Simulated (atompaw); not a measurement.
**A PAW (atompaw) potential for silicon, from input to tests**

Do these settings give a usable potential? It is generated, then checked for scattering, ghosts and hardness.

Program: atompaw 4.2.0.5. Reference atom: LDA (PW92), scalar-relativistic, spherical and spin-unpolarised. All values are calculated.

## (1) The design

The settings as typed:

```
element                 : silicon (Si, Z = 14)
type                    : PAW
frozen core             : [Ne]
valence charge          : 4
reference configuration : 3s2 3p2
partial waves           : 3s (bound): rc 2.30 bohr; 3s channel at -0.15 Ry: rc 2.05 bohr; 3p (bound): rc 2.30 bohr; 3p channel at 0.15 Ry: rc 2.25 bohr; 3d channel at 0.2 Ry: rc 2.30 bohr
local potential         : troulliermartins scheme with l = 3 at 0.5 Ry, radius 1.95 bohr
core correction         : smooth core density matched at 1.45 bohr
augmentation charge     : besselshape compensation charge, radius 1.32 bohr; PAW radius 2.30 bohr; waves and projectors: custom rrkj gramschmidtortho
```

The outer shells as boxes (Hund's rule for the drawing; the calculation is spin-unpolarised):

```
[Ne] core
3s [↑↓]
3p [↑ ][↑ ][  ]
```

## (2) Generation

The input, Si.input:

```
Si 14
LDA-PW scalarrelativistic loggrid 1500 logderivrange -3 5 201
3 3 0 0 0 0
3 1 2
0 0 0
c
c
v
c
v
2
2.30 1.32 1.95 1.45
y
-0.15
n
y
0.15
n
y
0.2
n
custom rrkj gramschmidtortho besselshape
3 0.5 troulliermartins
2.30
2.05
2.30
2.25
2.30
PWSCFOUT
UPFDX 0.0125d0 UPFXMIN -7.d0 UPFZMESH 14.d0
END
```

Started as:

```bash
atompaw < Si.input > Si.log
```

The output, the file Si (summary file):

```text
 Completed calculations for Si (AE)

 Exchange-correlation type: LDA, Perdew-Wang correlation

 Radial integration grid is logarithmic 
 r0 =   5.6515946E-04 h =   7.9122324E-03   n =      1500 rmax =   8.0000000E+01

 Scalar relativistic calculation

 AEatom converged in  30 iterations
   nz     =  14.00
   delta  =       8.956445091178E-17

 All Electron Orbital energies:         
  n  l      occupancy      energy
  1  0      2.0000000E+00 -1.3071456E+02
  2  0      2.0000000E+00 -1.0197469E+01
  3  0      2.0000000E+00 -7.9959923E-01
  2  1      6.0000000E+00 -7.0271373E+00
  3  1      2.0000000E+00 -3.0596183E-01

 Total energy
   Total                    :     -577.64316015615793

 ---
 Completed calculations for Si (SC)

 Exchange-correlation type: LDA, Perdew-Wang correlation

 Radial integration grid is logarithmic 
 r0 =   5.6515946E-04 h =   7.9122324E-03   n =      1500 rmax =   8.0000000E+01

 Scalar relativistic calculation

 SCatom converged in   1 iterations
   nz     =  14.00
   delta  =       7.072691216602E-17

 Valence Electron Orbital energies:         
  n  l      occupancy      energy
   3  0      2.0000000E+00 -7.9959923E-01
   3  1      2.0000000E+00 -3.0596183E-01

 Total energy
   Total                    :     -577.64316015563645
   Valence                  :      -44.20957245951066

 PAW parameters: 
       lmax =            2
         rc =    2.3096798678695665     
        irc =         1052
   rc_shape =    1.3272001684172914     
    rc_vloc =    1.9560122189537232     
    rc_core =    1.4594460495643602     
   Vloc: Norm-conserving Troullier-Martins with l= 3;e=   5.0000E-01
   Projector type: RRKJ pseudization + Gram-Schmidt ortho.
   Bessel compensation charge shape zeroed at   1.3272E+00

 Number of basis functions     5
 No.   n  nodes  l      Energy         Cp coeff         Occ
  1    3    2    0   -0.7995992E+00  0.1000000E+01  0.2000000E+01
  2  999    3    0   -0.1500000E+00  0.7356322E-02  0.0000000E+00
  3    3    1    1   -0.3059618E+00  0.1000000E+01  0.2000000E+01
  4  999    2    1    0.1500000E+00  0.4704580E-02  0.0000000E+00
  5  999    0    2    0.2000000E+00  0.1000000E+01  0.0000000E+00

 Eigenvalues of overlap operator (in the basis of projectors):
    1        9.63627520E-02
    2        1.76364930E-01
    3        2.25655691E+00
    4        5.33293113E+00
    5        6.26253525E+01

 Orbital leakage outside PAW augmentation regions
   orb  is_core?  %out_of_sphere
   1 0    T           0.00
   2 0    T           0.00
   3 0    F          37.16
   2 1    T           0.01
   3 1    F          59.98

 Summary of PAW energies
   Total valence energy     :    -44.20903585824446
   Smooth energy            :     18.58097466708290
   One center               :    -62.79001052532736
   Smooth kinetic           :      2.99619120153528
   Vloc energy              :      0.75817153255830
   Smooth exch-corr         :     -3.35701247873048
   One-center xc            :    -35.83495944907087

  Detected negative values for pseudo core + nhat
    which may cause trouble 
  Please try reducing rc_core and or adjusting compensation charge shape
```

Run time: 1.7 s. Hardware: 1 thread of Intel Xeon Platinum 8559C, shared host.

Partial waves on a coarse radial grid (AE all-electron, PS pseudo):

```csv
r (bohr),3s AE,3s PS,3p AE,3p PS
0.088,0.1496,0.0749,-0.0864,0.0039
0.177,-0.0745,0.1499,-0.1975,0.0157
0.265,-0.2607,0.2223,-0.2553,0.0347
0.354,-0.3406,0.2930,-0.2593,0.0608
0.442,-0.3277,0.3597,-0.2238,0.0925
0.531,-0.2529,0.4233,-0.1629,0.1296
0.619,-0.1444,0.4816,-0.0890,0.1701
0.708,-0.0197,0.5357,-0.0084,0.2138
0.796,0.1057,0.5838,0.0719,0.2585
0.885,0.2261,0.6268,0.1502,0.3039
0.973,0.3343,0.6635,0.2228,0.3480
1.062,0.4302,0.6948,0.2900,0.3908
1.150,0.5109,0.7200,0.3498,0.4305
1.238,0.5776,0.7396,0.4027,0.4668
1.327,0.6315,0.7539,0.4494,0.4997
1.415,0.6725,0.7630,0.4890,0.5281
1.504,0.7027,0.7674,0.5229,0.5525
1.592,0.7226,0.7674,0.5505,0.5725
1.681,0.7338,0.7635,0.5730,0.5887
1.769,0.7375,0.7560,0.5904,0.6010
1.858,0.7347,0.7453,0.6034,0.6101
1.946,0.7265,0.7320,0.6123,0.6160
2.035,0.7138,0.7162,0.6177,0.6194
2.123,0.6976,0.6984,0.6198,0.6204
2.212,0.6784,0.6785,0.6192,0.6193
2.300,0.6571,0.6571,0.6161,0.6161
```

## (3) Scattering by logarithmic derivatives

Taken from the files of the generation run. The phase is arctan(r·u′/u) with u = r·R, unwrapped, with energies in Ry. A pole is an energy at which the radial function vanishes at the test radius. The pseudo phase is shifted by a multiple of π to meet the all-electron one at the reference energy. Levels narrower than the energy grid can be missing from the poles. The last column is the largest difference on the grid between −1 and +1 Ry.

```tsv
channel	radius (bohr)	reference (Ry)	poles AE	poles PS	window around the reference with phases within 0.05 rad (Ry)	largest difference near zero (rad)
s	2.31	-0.80	0.73	0.73, 4.38	below 2.6	0.001
p	2.31	-0.31	1.64	1.64	below 3.8	0.000
d	2.31	0.20	2.56	2.85	below 3.0	0.019
```

Phases (rad) along the scan:

```csv
E (Ry),d AE,d PS,s AE,s PS
-3.00,1.327,1.328,1.230,1.229
-2.52,1.306,1.308,1.164,1.163
-2.04,1.279,1.281,1.044,1.043
-1.56,1.243,1.245,0.765,0.765
-1.08,1.190,1.192,-0.070,-0.070
-0.60,1.105,1.107,-1.028,-1.028
-0.12,0.945,0.945,-1.362,-1.362
0.36,0.553,0.553,-1.504,-1.504
0.84,-0.404,-0.386,-1.586,-1.587
1.32,-1.119,-1.091,-1.647,-1.649
1.80,-1.386,-1.356,-1.700,-1.707
2.28,-1.517,-1.482,-1.754,-1.775
2.76,-1.603,-1.560,-1.820,-1.889
3.24,-1.675,-1.617,-1.911,-2.264
3.72,-1.749,-1.667,-2.062,-4.195
4.20,-1.845,-1.718,-2.375,-4.652
4.68,-2.006,-1.786,-3.088,-4.787
```

## (4) Cutoff and ghost test in a Bessel basis

This step uses the generator's waves and projectors in a separate script. Basis: spherical Bessel functions vanishing at 20 bohr, q² up to the cutoff; potential fixed at the reference.

All-electron valence levels (Ry): 3s -0.7996, 3p -0.3060. The lowest levels of each channel (Ry) by cutoff; the last column sums, over occupied levels, occupation times the distance from the level at 400 Ry. A positive value at high cutoff is not a bound level.

```csv
cutoff (Ry),s #1,p #1,d #1,f #1,Σ f·Δε (mRy)
8,-0.7994,-0.3024,0.0563,0.1105,7.5
10,-0.7995,-0.3048,0.0562,0.1105,2.5
12,-0.7996,-0.3056,0.0561,0.1105,0.7
15,-0.7996,-0.3059,0.0561,0.1105,0.1
18,-0.7996,-0.3060,0.0561,0.1105,0.1
400,-0.7996,-0.3060,0.0561,0.1105,0.0
```

The sum stays within 10 mRy from 8 Ry and within 1 mRy from 12 Ry. The sum leaves out empty levels, which can need more. Ghost test: no level below the all-electron spectrum of its channel (s, p, d, f tested).

## (5) Summary of results

| quantity | value |
| --- | --- |
| cutoffs for 10 and 1 mRy, occupied levels | 8 Ry and 12 Ry |
| bound ghosts | none found |
| largest phase difference near zero energy, channels read | 0.019 rad |
| lowest eigenvalue of the overlap (Bessel basis) | 0.678 (s) |
| share of valence orbitals outside the PAW sphere | 3s 37 %, 3p 60 % |
| UPF file | not written |

What this shows: The potential is soft on the atom at that tolerance: the looser tolerance needs 8 Ry. The slowest occupied level is 3p: taken alone it needs 12 Ry to come within 1 mRy, against 6 Ry or less for 3s. No bound ghost shows below the valence levels. Near zero energy the phases of the channels with partial waves agree within 0.019 rad. The pseudo core plus compensation charge is negative at some radii, so no UPF file was written. All of this concerns the isolated atom, not yet a solid.
